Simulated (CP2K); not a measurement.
# MNDO run of CH2Cl2OSi (SMILES O=C[SiH](Cl)Cl)

What is the energy change on altering one bond length of CH2Cl2OSi at MNDO? 

The calculation is run with CP2K 2026.2.

2 further runs of the same task are left out: 1 that didn't finish, 1 set aside as unsound or not needed.

**1. The system as given**

The species is CH2Cl2OSi (7 atoms), meant as a singlet with charge 0. SMILES: `O=C[SiH](Cl)Cl`. Geometry: relaxed at GFN2-xTB. This is one conformer, not always the lowest.

Bond lengths: O1–C2 1.202 Å, C2–Si3 1.941 Å, Si3–Cl4 2.003 Å, Si3–Cl5 2.003 Å, C2–H6 1.110 Å, Si3–H7 1.455 Å. Angles: O1–C2–Si3 122.7°, C2–Si3–Cl4 108.0°, C2–Si3–Cl5 108.0°, Cl4–Si3–Cl5 111.0°, O1–C2–H6 119.4°, Si3–C2–H6 117.9°, C2–Si3–H7 108.4°, Cl4–Si3–H7 110.7°, Cl5–Si3–H7 110.6°.

**2. Energy and gradient at MNDO**

Input file run.inp:

```
&GLOBAL
  PROJECT run
  RUN_TYPE ENERGY_FORCE
  PRINT_LEVEL MEDIUM
&END

&FORCE_EVAL
  METHOD Quickstep
  &DFT
    &QS
      METHOD MNDO
      EPS_DEFAULT 1.0E-10
      &SE
        &COULOMB
          CUTOFF [angstrom] 50
          RC_RANGE [angstrom] 0
        &END
        &EXCHANGE
          CUTOFF [angstrom] 50
          RC_RANGE [angstrom] 0
        &END
      &END
    &END
    &POISSON
      PERIODIC NONE
      POISSON_SOLVER ANALYTIC
    &END
    &SCF
      SCF_GUESS ATOMIC
      EPS_SCF 1.0E-07
      MAX_SCF 100
      ADDED_MOS 4
      &DIAGONALIZATION
        ALGORITHM STANDARD
      &END
      &MIXING
        METHOD DIRECT_P_MIXING
        ALPHA 0.4
      &END
    &END
    &PRINT
      &MOMENTS
        PERIODIC F
        REFERENCE COM
        MAX_MOMENT 1
      &END
      &MO ON
        ENERGIES T
        OCCUPATION_NUMBERS T
        NDIGITS 6
        &EACH
          QS_SCF 0
        &END
        ADD_LAST NUMERIC
      &END
      &HIRSHFELD OFF
      &END
    &END
  &END
  &SUBSYS
    &CELL
      ABC 19.6 19.2 19.9
      PERIODIC NONE
    &END
    &COORD
      O     -1.731880     0.465100     1.008100
      C     -0.546750     0.265670     1.019630
      Si     0.457890    -0.175050    -0.581110
      Cl    -0.282150    -1.881770    -1.324790
      Cl     0.238580     1.330010    -1.884460
      H      0.007200     0.332870     1.978660
      H      1.857100    -0.336810    -0.216030
    &END
    &TOPOLOGY
      &CENTER_COORDINATES
      &END
    &END
  &END
  &PRINT
    &FORCES ON
    &END
  &END
&END
```

Started as:

```console
$ OMP_NUM_THREADS=1 cp2k.psmp -i run.inp > run.out 2>&1
```

The program printed:

```text
CP2K| version string:                                       CP2K version 2026.2
[...]
 GLOBAL| Method name                                                        CP2K
[...]
 GLOBAL| Run type                                                   ENERGY_FORCE
[...]
                             - Atoms:                                          7
[...]
                             - Spherical basis functions:                     22
[...]
 Number of electrons:                                                         30
[...]
     1 P_Mix/Diag. 0.40E+00    0.0     0.76338364       -42.1512546509 -4.22E+01
[...]
    22 DIIS/Diag.  0.70E-07    0.0     0.00000006       -46.9505769181 -6.39E-14
  *** SCF run converged in    22 steps ***
  Core-core repulsion energy [eV]:                           1856.52924692980878
  Core Hamiltonian energy [eV]:                             -2120.69140520053770
  Two-electron integral energy [eV]:                        -2026.85602506807277
  Electronic energy [eV]:                                   -3134.11941773457420
  Total energy [eV]:                                        -1277.59017080476519
  Atomic reference energy [eV]:                              1272.98283187695438
  Heat of formation [kcal/mol]:                              -106.24776814054165
[...]
 SE_DIPOLE| Moment [Debye]         -2.93316684       0.16462634      -1.85588294
 SE_DIPOLE| Derivative [a.u.]       0.00000000       0.00000000       0.00000000
 ENERGY| Total FORCE_EVAL ( QS ) energy [hartree]            -46.950576918084401
 FORCES| Atomic forces [hartree/bohr]
 FORCES|   Atom     x               y               z               |f|
 FORCES|      1 -3.97022631E-02  7.13283000E-03  2.25631633E-03   4.04009644E-02
 FORCES|      2  4.85389785E-02 -1.39965949E-02 -3.38256760E-02   6.07956697E-02
 FORCES|      3  2.53759172E-02  1.00597521E-02  8.20063704E-02   8.64302064E-02
 FORCES|      4 -1.15229759E-02 -3.13925668E-02 -1.43468200E-02   3.63882326E-02
 FORCES|      5 -2.13048416E-03  2.69630759E-02 -2.46367339E-02   3.65857224E-02
 FORCES|      6  5.85463771E-03 -1.18728976E-03 -1.21965950E-03   6.09704920E-03
 FORCES|      7 -2.64138102E-02  2.42079337E-03 -1.02337973E-02   2.84302694E-02
 FORCES| Sum     3.88578059E-16  1.80411242E-16 -8.32667268E-17
 FORCES| Total atomic force                                       4.36433811E-16
[...]
```

It took 1.2 s on 1 thread of Intel Xeon Platinum 8375C at 2.90GHz (Ice Lake), shared host; peak memory 0.18 GiB.

**3. The distorted shape, same level**

Input file qs.inp:

```
&global
  project qs
  run_type ENERGY_FORCE
  print_level MEDIUM
&end global
&force_eval
  method Quickstep
  &dft
    charge 0
    multiplicity 1
    &qs
      method MNDO
      eps_default 1.0E-10
      &se
        &coulomb
          cutoff [angstrom] 50
          rc_range [angstrom] 0
        &end coulomb
        &exchange
          cutoff [angstrom] 50
          rc_range [angstrom] 0
        &end exchange
      &end se
    &end qs
    &poisson
      periodic NONE
      poisson_solver ANALYTIC
    &end poisson
    &scf
      scf_guess ATOMIC
      eps_scf 1.0E-07
      max_scf 100
      added_mos 4
      &diagonalization
        algorithm STANDARD
      &end diagonalization
      &mixing
        method DIRECT_P_MIXING
        alpha 0.4
      &end mixing
    &end scf
    &print
      &moments
        periodic F
        reference COM
        max_moment 1
      &end moments
      &mo ON
        energies T
        occupation_numbers T
        ndigits 6
        &each
          qs_scf 0
        &end each
        add_last NUMERIC
      &end mo
      &hirshfeld OFF
      &end hirshfeld
    &end print
  &end dft
  &subsys
    &cell
      abc [angstrom] 19.6 20.9 20
      periodic NONE
    &end cell
    &coord
      O     -0.991840     2.171820     1.751780
      C      0.193290     1.972390     1.763310
      Si     1.197930     1.531670     0.162570
      Cl    -0.282150    -1.881770    -1.324790
      Cl     0.978620     3.036730    -1.140780
      H      0.747240     2.039590     2.722340
      H      2.597140     1.369910     0.527650
    &end coord
    &topology
      &center_coordinates
      &end center_coordinates
    &end topology
  &end subsys
  &print
    &forces ON
    &end forces
  &end print
&end force_eval
```

Started as:

```console
$ OMP_NUM_THREADS=1 cp2k.psmp qs.inp > qs.out
```

The program printed:

```text
CP2K| version string:                                       CP2K version 2026.2
[...]
 GLOBAL| Method name                                                        CP2K
[...]
 GLOBAL| Run type                                                   ENERGY_FORCE
[...]
                             - Atoms:                                          7
[...]
                             - Spherical basis functions:                     22
[...]
 Number of electrons:                                                         30
[...]
     1 P_Mix/Diag. 0.40E+00    0.0     0.87702723       -42.2533781274 -4.23E+01
[...]
    33 DIIS/Diag.  0.16E-07    0.0     0.00000003       -46.7686949228 -1.42E-14
  *** SCF run converged in    33 steps ***
  Core-core repulsion energy [eV]:                           1602.54433299740208
  Core Hamiltonian energy [eV]:                             -2127.30974132494839
  Two-electron integral energy [eV]:                        -1495.75100337626805
  Electronic energy [eV]:                                   -2875.18524301308253
  Total energy [eV]:                                        -1272.64091001568022
  Atomic reference energy [eV]:                              1272.98283187695438
  Heat of formation [kcal/mol]:                                 7.88490606140285
[...]
 SE_DIPOLE| Moment [Debye]         -6.37468698      -8.87236832      -5.90537809
 SE_DIPOLE| Derivative [a.u.]       0.00000000       0.00000000       0.00000000
 ENERGY| Total FORCE_EVAL ( QS ) energy [hartree]            -46.768694922843892
 FORCES| Atomic forces [hartree/bohr]
 FORCES|   Atom     x               y               z               |f|
 FORCES|      1 -3.19012032E-02  6.53107637E-03  8.13745829E-04   3.25730550E-02
 FORCES|      2  3.21987250E-02 -2.24462981E-02 -3.13172675E-02   5.02131998E-02
 FORCES|      3  1.60744135E-02 -6.31343465E-03  6.13383438E-02   6.37231406E-02
 FORCES|      4  9.82297713E-03  2.13685649E-02  9.58527702E-03   2.53965348E-02
 FORCES|      5 -3.97588019E-03  1.03569890E-02 -2.05436542E-02   2.33477317E-02
 FORCES|      6  7.42585411E-03 -9.51359127E-04 -4.00760176E-03   8.49171745E-03
 FORCES|      7 -2.96448863E-02 -8.54553835E-03 -1.58688431E-02   3.46938855E-02
 FORCES| Sum     0.00000000E+00  3.64291930E-16 -2.77555756E-17
 FORCES| Total atomic force                                       3.65347755E-16
[...]
```

It took 1.4 s on 1 thread of Intel Xeon Platinum 8375C at 2.90GHz (Ice Lake), shared host; peak memory 0.18 GiB.

**4. Summary of results**

At MNDO:

```
                                                           quantity            value
                                          first shape: total energy     -46.95058 Eh
                                         first shape: dipole moment           3.47 D
                                           first shape: HOMO energy        -10.51 eV
                                           first shape: LUMO energy         -0.76 eV
                                         first shape: HOMO–LUMO gap          9.74 eV
             first shape: heat of formation at this unrelaxed shape  -106.2 kcal/mol
                              first shape: largest force on an atom       4.444 eV/Å
                                      distorted shape: total energy     -46.76869 Eh
                                     distorted shape: dipole moment          12.42 D
                                       distorted shape: HOMO energy         -8.84 eV
                                       distorted shape: LUMO energy         -4.36 eV
                                     distorted shape: HOMO–LUMO gap          4.49 eV
         distorted shape: heat of formation at this unrelaxed shape     7.9 kcal/mol
                          distorted shape: largest force on an atom       3.277 eV/Å
energy change with the Si3–Cl4 bond stretched from 2.003 to 4.007 Å         4.949 eV
```

In words: One bond (distorted shape) is far stretched, which a spin-restricted single reference describes badly. With the Si3–Cl4 bond stretched from 2.003 to 4.007 Å the energy rises by 4.95 eV (114 kcal/mol). The first shape isn't relaxed at this level, so the change isn't measured from a minimum. A restricted reference can't describe the breaking bond well at this length. The largest force (first shape) is 4.44 eV/Å: the shape isn't a stationary point for this species at this level.
